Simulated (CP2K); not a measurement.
# C2H4ClGe (SMILES C=[CH][GeH][Cl]) at AM1

What is the energy difference between two shapes of C2H4ClGe at AM1? 

The results are computed with CP2K 2026.2.

1 further run of the same task is left out (it didn't finish).

## (1) The structure to begin with

C2H4ClGe: 8 atoms, total charge 0, spin state doublet. SMILES: `C=[CH][GeH][Cl]`. The shape comes from GFN2-xTB, which is rough for such elements, and wasn't checked as a minimum.

Bond lengths: C1–C2 1.317 Å, C2–Ge3 2.026 Å, Ge3–Cl4 2.150 Å, C1–H5 1.082 Å, C1–H6 1.081 Å, C2–H7 1.081 Å, Ge3–H8 1.614 Å. Angles: C1–C2–Ge3 119.9°, C2–Ge3–Cl4 102.1°, C1–C2–H7 122.4°, Ge3–C2–H7 117.6°, C2–C1–H5 122.8°, C2–C1–H6 121.2°, C2–Ge3–H8 101.7°, Cl4–Ge3–H8 101.0°, H5–C1–H6 115.9°.

## (2) Energy and gradient at AM1

Input file molecule.xyz:

```xyz
8

C     -0.254340     1.076010    -0.727100
C      0.664020     0.343400    -0.132610
Ge     0.295580    -1.606740     0.272190
Cl     0.281300    -1.625900     2.422190
H     -0.127710     2.133470    -0.918290
H     -1.193640     0.647270    -1.045980
H      1.617600     0.747560     0.175940
H     -1.282810    -1.715060    -0.046350
```

Input file calc.inp:

```
&GLOBAL
   PROJECT_NAME calc
   RUN_TYPE ENERGY_FORCE
   PRINT_LEVEL MEDIUM
&END GLOBAL

&FORCE_EVAL
   METHOD Quickstep
   &DFT
      CHARGE 0
      MULTIPLICITY 2
      LSD T
      # Quickstep
      &QS
         METHOD AM1
         EPS_DEFAULT 1.0E-10
         &SE
            &COULOMB
               CUTOFF [angstrom] 50
               RC_RANGE [angstrom] 0
            &END COULOMB
            &EXCHANGE
               CUTOFF [angstrom] 50
               RC_RANGE [angstrom] 0
            &END EXCHANGE
         &END SE
      &END QS
      &POISSON
         PERIODIC NONE
         POISSON_SOLVER ANALYTIC
      &END POISSON
      &SCF
         SCF_GUESS ATOMIC
         EPS_SCF 1.0E-06
         MAX_SCF 30
         &OT ON
            MINIMIZER DIIS
            PRECONDITIONER FULL_SINGLE_INVERSE
         &END OT
         &OUTER_SCF
            EPS_SCF 1.0E-06
            MAX_SCF 8
         &END OUTER_SCF
      &END SCF
      # extra output
      &PRINT
         &MOMENTS
            PERIODIC F
            REFERENCE COM
            MAX_MOMENT 1
         &END MOMENTS
         &MO_CUBES
            NLUMO 5
            NHOMO -1
            WRITE_CUBE F
         &END MO_CUBES
         &HIRSHFELD OFF
         &END HIRSHFELD
      &END PRINT
   &END DFT
   # atoms, cell and kinds
   &SUBSYS
      &CELL
         ABC [angstrom] 12.9 13.8 13.5
         PERIODIC NONE
      &END CELL
      &TOPOLOGY
         COORD_FILE_NAME molecule.xyz
         COORD_FILE_FORMAT XYZ
         &CENTER_COORDINATES
         &END CENTER_COORDINATES
      &END TOPOLOGY
   &END SUBSYS
   &PRINT
      &FORCES ON
      &END FORCES
   &END PRINT
&END FORCE_EVAL
```

The run is started by

```bash
OMP_NUM_THREADS=1 cp2k.psmp -i calc.inp -o calc.out
```

Standard output:

```text
CP2K| version string:                                       CP2K version 2026.2
[...]
 GLOBAL| Method name                                                        CP2K
[...]
 GLOBAL| Run type                                                   ENERGY_FORCE
[...]
                             - Atoms:                                          8
[...]
                             - Spherical basis functions:                     20
[...]
 Number of electrons:                                                         12
[...]
     1 OT DIIS     0.80E-01    0.0     0.19859011       -24.2154570775 -2.42E+01
[...]
    20 OT DIIS     0.80E-01    0.0     0.00000048       -28.1789194187 -9.34E-10
  *** SCF run converged in    20 steps ***
  Core-core repulsion energy [eV]:                           1128.43648148077182
  Core Hamiltonian energy [eV]:                             -1218.76509834229637
  Two-electron integral energy [eV]:                        -1352.91755220858909
  Electronic energy [eV]:                                   -1895.22387444659103
  Total energy [eV]:                                         -766.78739296581887
  Atomic reference energy [eV]:                               767.12082819719262
  Heat of formation [kcal/mol]:                                 7.68919971114710
[...]
 SE_DIPOLE| Moment [Debye]         -0.12629724      -0.00449019       2.63827941
 SE_DIPOLE| Derivative [a.u.]       0.00000000       0.00000000       0.00000000
 *** WARNING in qs_scf_post_se.F:140 :: Printing of MO cube files not ***
 *** implemented for Semi-Empirical method.                           ***
 ENERGY| Total FORCE_EVAL ( QS ) energy [hartree]            -28.178919418832713
 FORCES| Atomic forces [hartree/bohr]
 FORCES|   Atom     x               y               z               |f|
 FORCES|      1  2.40734697E-03 -6.07754820E-03  3.03240465E-03   7.20606616E-03
 FORCES|      2  1.79325111E-03 -2.53156223E-02  6.32380237E-04   2.53869334E-02
 FORCES|      3 -2.13404950E-02  3.09145968E-02  1.03837104E-02   3.89737150E-02
 FORCES|      4  4.56926127E-03 -3.67021404E-03 -8.93422350E-03   1.06849880E-02
 FORCES|      5  8.52865322E-04  1.29885044E-02 -3.31566911E-03   1.34321364E-02
 FORCES|      6 -1.39015433E-02 -2.16500381E-03 -5.30709485E-03   1.50368017E-02
 FORCES|      7  8.67931074E-03 -6.91722640E-04  5.27810967E-03   1.01817168E-02
 FORCES|      8  1.69400029E-02 -5.98299024E-03 -1.76961745E-03   1.80524629E-02
 FORCES| Sum    -5.55111512E-17  3.88578059E-16 -6.93889390E-17
 FORCES| Total atomic force                                       3.98609107E-16
[...]
```

Wall time 2.1 s (1 thread of Intel Xeon Platinum 8488C (Sapphire Rapids), shared host); peak memory 0.19 GiB.

## (3) The distorted shape

Input file molecule.xyz:

```xyz
8

C     -0.265839     1.222633    -0.686787
C      0.792058     0.407587    -0.189151
Ge     0.211694    -1.561052     0.305664
Cl     0.402730    -1.586379     2.391572
H     -0.038672     2.152808    -0.897770
H     -1.027099     0.689299    -1.019100
H      1.517935     0.634573     0.073138
H     -1.238246    -1.707089     0.094371
```

Input file calc.inp:

```
&GLOBAL
   PROJECT calc
   RUN_TYPE ENERGY_FORCE
   PRINT_LEVEL MEDIUM
&END
&FORCE_EVAL
   METHOD QS
   &DFT
      CHARGE 0
      MULTIPLICITY 2
      UKS T
      &QS
         METHOD AM1
         EPS_DEFAULT 1.0E-10
         &SE
            &COULOMB
               CUTOFF [angstrom] 50
               RC_RANGE [angstrom] 0
            &END
            &EXCHANGE
               CUTOFF [angstrom] 50
               RC_RANGE [angstrom] 0
            &END
         &END
      &END
      &POISSON
         PERIODIC NONE
         POISSON_SOLVER ANALYTIC
      &END
      &SCF
         SCF_GUESS ATOMIC
         EPS_SCF 1.0E-06
         MAX_SCF 30
         &OT ON
            MINIMIZER DIIS
            PRECONDITIONER FULL_SINGLE_INVERSE
         &END
         &OUTER_SCF
            EPS_SCF 1.0E-06
            MAX_SCF 8
         &END
      &END
      &PRINT
         &MOMENTS
            PERIODIC F
            REFERENCE COM
            MAX_MOMENT 1
         &END
         &MO_CUBES
            NLUMO 5
            NHOMO -1
            WRITE_CUBE F
         &END
         &HIRSHFELD OFF
         &END
      &END
   &END
   &SUBSYS
      &CELL
         ABC [angstrom] 12.8 13.9 13.4
         PERIODIC NONE
      &END
      &TOPOLOGY
         COORD_FILE_NAME molecule.xyz
         COORD_FILE_FORMAT XYZ
         &CENTER_COORDINATES
         &END
      &END
   &END
   &PRINT
      &FORCES ON
      &END
   &END
&END
```

The run is started by

```bash
OMP_NUM_THREADS=1 cp2k.psmp -i calc.inp > calc.out 2>&1
```

Standard output:

```text
CP2K| version string:                                       CP2K version 2026.2
[...]
 GLOBAL| Method name                                                        CP2K
[...]
 GLOBAL| Run type                                                   ENERGY_FORCE
[...]
                             - Atoms:                                          8
[...]
                             - Spherical basis functions:                     20
[...]
 Number of electrons:                                                         12
[...]
     1 OT DIIS     0.80E-01    0.0     0.20000904       -23.9450382695 -2.39E+01
[...]
    21 OT DIIS     0.80E-01    0.0     0.00000083       -28.0627523268 -2.79E-10
  *** SCF run converged in    21 steps ***
  Core-core repulsion energy [eV]:                           1140.48234607222480
  Core Hamiltonian energy [eV]:                             -1218.71160835010301
  Two-electron integral energy [eV]:                        -1370.79412671843147
  Electronic energy [eV]:                                   -1904.10867170931897
  Total energy [eV]:                                         -763.62632563709394
  Atomic reference energy [eV]:                               767.12082819719262
  Heat of formation [kcal/mol]:                                80.58514982059484
[...]
 SE_DIPOLE| Moment [Debye]          0.17311769      -0.07215058       2.43356527
 SE_DIPOLE| Derivative [a.u.]       0.00000000       0.00000000       0.00000000
 *** WARNING in qs_scf_post_se.F:140 :: Printing of MO cube files not ***
 *** implemented for Semi-Empirical method.                           ***
 ENERGY| Total FORCE_EVAL ( QS ) energy [hartree]            -28.062752327155405
 FORCES| Atomic forces [hartree/bohr]
 FORCES|   Atom     x               y               z               |f|
 FORCES|      1  1.27160222E-01 -1.07965856E-01  6.28134874E-02   1.78246689E-01
 FORCES|      2 -3.83344778E-01 -8.71771087E-02 -1.21356268E-01   4.11437007E-01
 FORCES|      3  2.27022262E-02  4.12486380E-02 -5.51110385E-03   4.74047833E-02
 FORCES|      4  4.79673823E-03 -3.23171085E-03  7.75511885E-03   9.67442614E-03
 FORCES|      5  1.03828906E-02  1.00579905E-01 -1.92805308E-02   1.02936197E-01
 FORCES|      6 -8.61508777E-02 -3.59774392E-02 -2.97444858E-02   9.79851229E-02
 FORCES|      7  3.24352008E-01  9.91803291E-02  1.13886471E-01   3.57786376E-01
 FORCES|      8 -1.98984299E-02 -6.65675750E-03 -8.56268809E-03   2.26622938E-02
 FORCES| Sum    -5.55111512E-17 -4.99600361E-16  5.41233725E-16
 FORCES| Total atomic force                                       7.38658211E-16
[...]
```

Run time: 2 s. Hardware: 1 thread of Intel Xeon Platinum 8488C (Sapphire Rapids), shared host; peak memory 0.19 GiB.

## (4) What came out

At AM1:

```
                                                  quantity          value
                                 first shape: total energy   -28.17892 Eh
                                first shape: dipole moment         2.64 D
    first shape: heat of formation at this unrelaxed shape   7.7 kcal/mol
                     first shape: largest force on an atom     2.004 eV/Å
                             distorted shape: total energy   -28.06275 Eh
                            distorted shape: dipole moment         2.44 D
distorted shape: heat of formation at this unrelaxed shape  80.6 kcal/mol
                 distorted shape: largest force on an atom    21.157 eV/Å
                    energy change with the atoms displaced       3.161 eV
```

With the atoms displaced the energy rises by 3.16 eV (305 kJ/mol). The first shape isn't relaxed at this level, so the change isn't measured from a minimum. The largest force (first shape) is 2.00 eV/Å: the shape isn't a stationary point for this species at this level.
